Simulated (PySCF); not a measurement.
# C7H7NS: runs on many settings

Which settings matter for C7H7NS (`C=Nc1cccc(S)c1`)?

Programs: PySCF 2.14.0, with density-fitted response routines of our own. Each step states its level of theory. These are calculated values for one molecule, in the gas phase or a continuum, unless marked as measured. Atoms are numbered from 0 throughout.

### 1 The starting structure

16 atoms, charge 0, multiplicity 1; geometry from: GFN2-xTB.

Bonds of the start (Å): C0–N1 1.25, N1–C2 1.38, C2–C3 1.40, C3–C4 1.38, C4–C5 1.38, C5–C6 1.39, C6–S7 1.77, C6–C8 1.38, C8–C2 1.39, C0–H9 1.09, C0–H10 1.08, C3–H11 1.08, C4–H12 1.08, C5–H13 1.08, S7–H14 1.33, C8–H15 1.08.

### 2 NMR shieldings: mPW1PW91/def2-SVPD

The job: settings as JSON, then the geometry in Å.

```
{"job": {"kind": "nmr", "xc": "mPW1PW91", "basis": "def2-SVPD", "pop": false, "scf": {"level_shift": 0.3}}, "charge": 0, "multiplicity": 1}
C     -2.537179    -1.599713    -0.008026
N     -1.366290    -1.561048     0.439513
C     -0.513701    -0.486833     0.253291
C     -0.909532     0.831525     0.482518
C      0.010304     1.857215     0.362829
C      1.317252     1.592608     0.000500
C      1.713220     0.278300    -0.225666
S      3.394929    -0.020846    -0.684038
C      0.810530    -0.760621    -0.085835
H     -2.986981    -0.831251    -0.643515
H     -3.145584    -2.460739     0.229432
H     -1.927358     1.036067     0.780456
H     -0.295456     2.876190     0.548382
H      2.035397     2.391220    -0.101793
H      3.289645    -1.346999    -0.745499
H      1.103204    -1.786131    -0.254911
```

Method: GIAO mPW1PW91/def2-SVPD NMR shielding, non-relativistic, gas phase.

Run with:

```bash
> OMP_NUM_THREADS=1 python probes_run.py task.json out
```

This one command runs all jobs of the session in turn.

Output:

```text
final grid: 138800 points
cycle   1  E = -723.3997255303  dE =  1.600e+00  |g| = 4.692e-01  |ddm| = 9.842e+00
cycle   2  E = -723.4517292576  dE = -5.200e-02  |g| = 3.252e-01  |ddm| = 2.671e+00
cycle   3  E = -723.4731850289  dE = -2.146e-02  |g| = 6.320e-02  |ddm| = 1.013e+00
cycle   4  E = -723.4743566510  dE = -1.172e-03  |g| = 2.778e-02  |ddm| = 4.533e-01
cycle   5  E = -723.4745748971  dE = -2.182e-04  |g| = 6.737e-03  |ddm| = 1.505e-01
cycle   6  E = -723.4745978606  dE = -2.296e-05  |g| = 2.478e-03  |ddm| = 6.270e-02
cycle   7  E = -723.4746019507  dE = -4.090e-06  |g| = 1.029e-03  |ddm| = 2.724e-02
cycle   8  E = -723.4746028567  dE = -9.060e-07  |g| = 5.165e-04  |ddm| = 1.312e-02
cycle   9  E = -723.4746030835  dE = -2.268e-07  |g| = 2.325e-04  |ddm| = 6.539e-03
cycle  10  E = -723.4746031416  dE = -5.812e-08  |g| = 1.175e-04  |ddm| = 3.414e-03
cycle  11  E = -723.4746031591  dE = -1.757e-08  |g| = 6.554e-05  |ddm| = 1.648e-03
cycle  12  E = -723.4746031650  dE = -5.819e-09  |g| = 3.884e-05  |ddm| = 9.279e-04
cycle  13  E = -723.4746031671  dE = -2.135e-09  |g| = 2.606e-05  |ddm| = 4.999e-04
cycle  14  E = -723.4746031680  dE = -8.570e-10  |g| = 1.400e-05  |ddm| = 2.576e-04
level shift removed, Fock matrix diagonalised once more
converged SCF energy = -723.4746031680

GIAO shielding tensors (ppm)
atom      isotropic    diamagn.    paramagn.     s11        s22        s33       span
  0 C       47.308     251.598    -204.290    -29.955     30.290    141.589    171.544
  1 N     -105.483     259.527    -365.010   -412.915   -135.864    232.329    645.244
  2 C       44.715     276.359    -231.644    -35.583     20.436    149.292    184.875
  3 C       86.026     303.549    -217.523      4.711     73.932    179.436    174.725
  4 C       67.426     294.030    -226.603    -33.199     51.219    184.259    217.458
  5 C       75.416     286.158    -210.741    -21.636     66.802    181.083    202.719
  6 C       56.816     229.591    -172.775    -28.310     36.250    162.509    190.819
  7 S      577.275    1052.952    -475.677    433.756    450.976    847.092    413.337
  8 C       74.367     273.425    -199.058     -5.441     72.834    155.708    161.148
  9 H       23.957      32.642      -8.685     20.938     23.963     26.971      6.033
 10 H       24.460      30.732      -6.272     22.999     24.729     25.653      2.653
 11 H       25.380      25.128       0.252     22.028     25.770     28.342      6.314
 12 H       24.455      23.889       0.566     21.308     24.497     27.560      6.252
 13 H       24.771      27.253      -2.482     20.954     23.489     29.870      8.916
 14 H       28.330      39.031     -10.700     21.256     28.212     35.523     14.267
 15 H       24.723      28.552      -3.828     20.801     22.951     30.419      9.618
```

Run time: 48 s. Hardware: 1 thread of Arm Neoverse V2, shared host; peak memory 0.89 GiB.

Shifts follow as δ = σ(reference) − σ, with reference shieldings (ppm) from runs at the same level and on the same kind of geometry: 1H TMS 31.93, 13C TMS 193.6, 15N NH3 268.2. The references are single molecules in the gas phase, so shifts against H2O, NH3, PH3, H3PO4 or CFCl3 are not on the usual liquid scales and can be off by tens of ppm.

```
atoms                       environment  σ (ppm)  δ (ppm)
   C2  aromatic carbon bearing nitrogen     44.7    148.9
   C0                        C=N carbon     47.3    146.3
   C6    aromatic carbon bearing sulfur     56.8    136.8
   C4                       aromatic CH     67.4    126.2
   C8                       aromatic CH     74.4    119.3
   C5                       aromatic CH     75.4    118.2
   C3                       aromatic CH     86.0    107.6
   H9          hydrogen on a C=N carbon    23.96     7.97
  H12        hydrogen on an aromatic CH    24.45     7.47
  H10          hydrogen on a C=N carbon    24.46     7.46
  H15        hydrogen on an aromatic CH    24.72     7.20
  H13        hydrogen on an aromatic CH    24.77     7.15
  H11        hydrogen on an aromatic CH    25.38     6.55
  H14        hydrogen on a thiol sulfur    28.33     3.59
   N1                    imine nitrogen   -105.5    373.6
   S7                      thiol sulfur      577        –
```

Ring of atoms C2, C3, C4, C5, C6, C8: NICS(0) -7.2, NICS(1) -8.7, NICS(1)zz -24.1 ppm (means of both faces).

The fields below are evaluated on a grid from the run's orbitals.

Frontier orbitals at mPW1PW91/def2-SVPD, with the share of their density that lies nearest to each atom:

```
orbital  energy (eV)                                  lies on
   HOMO        -6.42                S7 37 %; C3 16 %; C5 13 %
   LUMO        -1.33  C0 25 %; N1 20 %; C2, C5 about 8 % each
```

ELF in a plane through or near 14 of the atoms.

Values, 10 rows by 14 columns:
```
0.00 0.00 0.00 0.00 0.00 0.00 0.00 0.00 0.00 0.00 0.00 0.00 0.00 0.00
0.00 0.00 0.00 0.00 0.00 0.01 0.17 0.00 0.00 0.00 0.00 0.00 0.00 0.00
0.00 0.00 0.00 0.00 0.00 0.70 1.00 0.29 0.04 0.10 0.00 0.00 0.00 0.00
0.00 0.00 0.00 0.96 0.96 0.46 0.45 0.65 0.99 0.96 0.00 0.00 0.00 0.00
0.00 0.00 0.00 0.29 0.81 0.15 0.26 0.48 0.55 0.02 0.29 0.05 0.00 0.00
0.00 0.01 0.42 0.51 0.41 0.44 0.45 0.50 0.64 0.67 0.22 0.66 0.11 0.00
0.00 0.07 0.80 0.28 0.20 0.32 0.39 0.54 0.42 0.78 0.67 1.00 0.75 0.00
0.00 0.00 0.14 0.51 1.00 0.14 0.99 0.95 0.03 0.25 0.01 0.09 0.00 0.00
0.00 0.00 0.00 0.04 0.66 0.03 0.01 0.00 0.00 0.00 0.00 0.00 0.00 0.00
0.00 0.00 0.00 0.00 0.00 0.00 0.00 0.00 0.00 0.00 0.00 0.00 0.00 0.00
```
The map spans 12.9 Å across and 10.9 Å up, centred on the molecule. Atoms in the plane (x, y in Å): C0 (2.9, -0.6), C2 (0.7, -0.2), C3 (0.6, 1.2), C4 (-0.7, 1.8), C5 (-1.8, 1.0), C6 (-1.7, -0.4), S7 (-3.2, -1.4), C8 (-0.5, -1.0), H10 (3.9, -1.1), H11 (1.4, 1.8), H12 (-0.8, 2.8), H13 (-2.8, 1.4), H14 (-2.6, -2.6), H15 (-0.4, -2.1).

On the surface of density 0.002 e/bohr³ the electrostatic potential runs from -1.24 V near N1 to 1.31 V near H14.

### 3 Ultraviolet spectrum: HSE06/6-31++G**

Same as in step 2 but for these lines:

```diff
@@ -1,2 +1,2 @@
-{"job": {"kind": "nmr", "xc": "mPW1PW91", "basis": "def2-SVPD", "pop": false, "scf": {"level_shift": 0.3}}, "charge": 0, "multiplicity": 1}
+{"job": {"kind": "uv", "xc": "HSE06", "basis": "6-31++G**", "nstates": 6, "ntriplets": 0, "tda": false, "scf": {"guess": "sap", "level_shift": 0.3}}, "charge": 0, "multiplicity": 1}
 C     -2.537179    -1.599713    -0.008026
```

With the program's defaults for keys left out, this is: TDDFT HSE06/6-31++G**, vertical, gas phase, core orbitals frozen in the response.

Output, shortened:

```text
final grid: 138800 points
cycle   1  E = -597.1152957523  dE =  1.176e+02  |g| = 1.332e+01  |ddm| = 1.332e+04
cycle   2  E = -426.0433226419  dE =  1.711e+02  |g| = 1.965e+01  |ddm| = 1.268e+04
cycle   3  E = -694.3326053818  dE = -2.683e+02  |g| = 8.009e+00  |ddm| = 7.891e+02
cycle   4  E = -711.0528441500  dE = -1.672e+01  |g| = 5.047e+00  |ddm| = 2.744e+02
cycle   5  E = -697.0525775415  dE =  1.400e+01  |g| = 7.257e+00  |ddm| = 5.779e+02
cycle   6  E = -721.4560399153  dE = -2.440e+01  |g| = 2.484e+00  |ddm| = 5.364e+02
cycle   7  E = -722.4463148257  dE = -9.903e-01  |g| = 1.695e+00  |ddm| = 2.037e+01
cycle   8  E = -723.0855271149  dE = -6.392e-01  |g| = 8.383e-01  |ddm| = 1.254e+01
cycle   9  E = -723.3300806856  dE = -2.446e-01  |g| = 3.642e-01  |ddm| = 5.369e+00
cycle  10  E = -723.3795213921  dE = -4.944e-02  |g| = 8.930e-02  |ddm| = 2.269e+00
[... 7 cycles left out ...]
cycle  18  E = -723.3881671309  dE = -3.416e-06  |g| = 1.207e-03  |ddm| = 2.517e-02
cycle  19  E = -723.3881685210  dE = -1.390e-06  |g| = 8.193e-04  |ddm| = 1.695e-02
cycle  20  E = -723.3881691139  dE = -5.930e-07  |g| = 5.134e-04  |ddm| = 1.063e-02
cycle  21  E = -723.3881693368  dE = -2.229e-07  |g| = 3.321e-04  |ddm| = 6.971e-03
cycle  22  E = -723.3881694250  dE = -8.821e-08  |g| = 2.171e-04  |ddm| = 4.526e-03
cycle  23  E = -723.3881694607  dE = -3.569e-08  |g| = 1.378e-04  |ddm| = 2.928e-03
cycle  24  E = -723.3881694748  dE = -1.409e-08  |g| = 9.047e-05  |ddm| = 1.942e-03
cycle  25  E = -723.3881694806  dE = -5.817e-09  |g| = 5.878e-05  |ddm| = 1.146e-03
cycle  26  E = -723.3881694830  dE = -2.397e-09  |g| = 3.791e-05  |ddm| = 7.608e-04
cycle  27  E = -723.3881694840  dE = -9.782e-10  |g| = 2.472e-05  |ddm| = 4.780e-04
level shift removed, Fock matrix diagonalised once more
converged SCF energy = -723.3881694840

Static polarisability (au): isotropic 110.881, principal 65.001 109.417 158.225

Singlet excitations
state   eV       nm        f      main configurations
  1   4.0645    305.0   0.05872   H->L 0.79, H-1->L 0.11
  2   4.2438    292.2   0.02281   H-1->L 0.73, H->L 0.14
  3   4.9528    250.3   0.00292   H->L+2 0.83
  4   5.0914    243.5   0.09826   H->L+1 0.71
  5   5.4487    227.5   0.07881   H-1->L+1 0.57, H->L+4 0.13, H->L+3 0.13
  6   5.5957    221.6   0.01212   H->L+3 0.40, H-1->L+2 0.29, H->L+4 0.16
```

It took 98 s on 1 thread of Arm Neoverse V2, shared host; peak memory 1 GiB.

The orbitals next to the gap, with their largest atomic shares:

```
orbital     eV                        atoms
 HOMO−3  -8.22    S7 29 %, C3 18 %, C6 11 %
 HOMO−2  -7.76     N1 31 %, C4 18 %, C2 8 %
 HOMO−1  -6.46    C8 26 %, N1 24 %, C2 11 %
   HOMO  -5.98    S7 42 %, C3 19 %, C5 15 %
   LUMO  -1.68    C0 40 %, N1 22 %, C5 11 %
 LUMO+1  -0.76    C6 23 %, C4 23 %, C8 22 %
 LUMO+2  -0.47  S7 21 %, H14 20 %, H15 11 %
```

With each of the 6 states as a Gaussian band of 0.4 eV half-width at 1/e, the curve within the window shown has maxima at 301 nm (ε 3,200), 236 nm (ε 6,200) L/(mol cm). Beyond the last state computed it falls off for lack of states. The curve at chosen wavelengths:

(nm, ε (L/mol/cm)): (210, 1265), (216, 2676), (222, 4286), (228, 5563), (234, 6166), (239, 6081), (245, 5363), (251, 4233), (257, 3069), (263, 2200), (269, 1791), (275, 1823), (281, 2156), (286, 2527), (292, 2926), (298, 3155), (304, 3155), (310, 2939), (316, 2567), (322, 2114), (328, 1652), (333, 1298), (339, 935), (345, 649), (351, 435), (357, 283)

Leading natural transition orbitals of singlet state 4: the hole lies on S7 35 %; C3, C5 about 15 % each; C6 8 %; the particle on C3, C4, C6 about 15 % each; C8 12 %; H12, H15 about 6 % each.

Leading natural transition orbitals of singlet state 1: the hole lies on N1 21 %; S7 21 %; C3 17 %; the particle on C0 28 %; N1 24 %; H9, H10 about 9 % each.

Further results of this job:

```
           property  computed
  dipole moment (D)      2.04
polarisability (Å³)     16.43
 HOMO–LUMO gap (eV)      4.29
      −ε(HOMO) (eV)      5.98
```

(Continued in part 2 of 2.)
